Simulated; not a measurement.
**CaPt: one candidate of a structure search**

Where does this trial cell of CaPt go when cell and atoms are let free?

Method: DFT PBE, scalar-relativistic, plane waves, PAW.

## Step 1: Starting point

The structure is orthorhombic, space group Cmmm (No. 65). Conventional cell: a = 5.646 Å, b = 6.065 Å, c = 14.000 Å, α = 90.00°, β = 90.00°, γ = 90.00°. Ca (site symmetry mmm) is surrounded by 4 Pt at 2.82 to 3.03 Å. Pt (site symmetry mmm) is surrounded by 4 Ca at 2.82 to 3.03 Å.

Coordinates:

```cif
data_structure
_symmetry_space_group_name_H-M 'P 1'
_symmetry_Int_Tables_number 1
_cell_length_a 4.1433
_cell_length_b 4.1433
_cell_length_c 14.0000
_cell_angle_alpha 90.000
_cell_angle_beta 90.000
_cell_angle_gamma 94.101
_cell_volume 239.72
loop_
_atom_site_label
_atom_site_type_symbol
_atom_site_fract_x
_atom_site_fract_y
_atom_site_fract_z
_atom_site_occupancy
Ca1 Ca 0.00000 0.00000 0.50000 1
Pt1 Pt 0.50000 0.50000 0.50000 1
```

Recipe of the guess: random sheet by layer group and Wyckoff sites. The dimensions are guesses.

Only a and b are periodic; c spans vacuum, so the box's volume, pressure and space group aren't properties of the sheet.

## Step 2: Probe: one point on a coarse mesh

input.yaml

```yaml
crystal:
  lattice:
    - [4.143294, 0.0, 0.0]
    - [-0.296293, 4.132687, 0.0]
    - [0.0, 0.0, 14.0]
  atoms:
    - { symbol: Ca, position: [0.0, 0.0, 0.5] }
    - { symbol: Pt, position: [0.5, 0.5, 0.5] }
  periodic: [true, true, false]
basis:
  ecutwfc: 420
kpoints:
  mp_grid: { grid: [4, 4, 1] }
hamiltonian:
  xc: pbe
scf:
  occupations: { method: gaussian, width: 0.1 }
  lower_state_search: "off"
output:
  forces: true
  stress: true
  eigenvalues: true
```

On the command line:

```bash
dft run input.yaml --threads 1 --pin off --max-ram 2048MiB --backend cpu --events-out ev --progress --plain --runs-dir out
```

Log, shortened:

```text
[...]
SCF converged after 8 iterations
Free energy (F): -14339.851710 eV
[...]
E sigma→0 (E₀):  -14339.851709 eV
Entropy (-TS):   -0.000000 eV (-0.000 meV/atom)
Fermi energy:    -4.251170 eV
[...]
--- Forces (eV/Å), atoms counted from 1 ---
  atom   1  Ca     0.00000000     0.00000000     0.00000000
  atom   2  Pt     0.00000000     0.00000000     0.00000000
[...]
--- 2D stress c σ (N/m, compression-positive) ---
       -2.027274       0.682382       0.000000
        0.682382      -1.929427       0.000000
        0.000000       0.000000       0.000000
  P = ½ c Tr σ = -1.9784 N/m
--- Band table (eV; the first three rows and the last of 7) ---
  k-point 0: bands = ["-100.2343", "-54.6418", "-54.5678", "-54.3284", "-45.0215", "-26.1611", "-25.9543", "-25.9506", "-7.7121", "-6.2969", "-5.8985", "-5.0808", "-4.9101", "-4.8317", "-2.6859", "-1.0638 (-1.0641°)", "0.1675", "0.1706"]
[...]
  ° read free of the cell's end (the report's vacuum.weakly_bound_levels)
```

It took 3.7 s on 1 thread of Arm Neoverse V2, shared host; peak memory 0.47 GiB.

The probe gives largest force 0.00 eV/Å, gap on this mesh 0.63 eV. A cheap, loose relaxation comes first.

(Continued in part 2 of 3.)
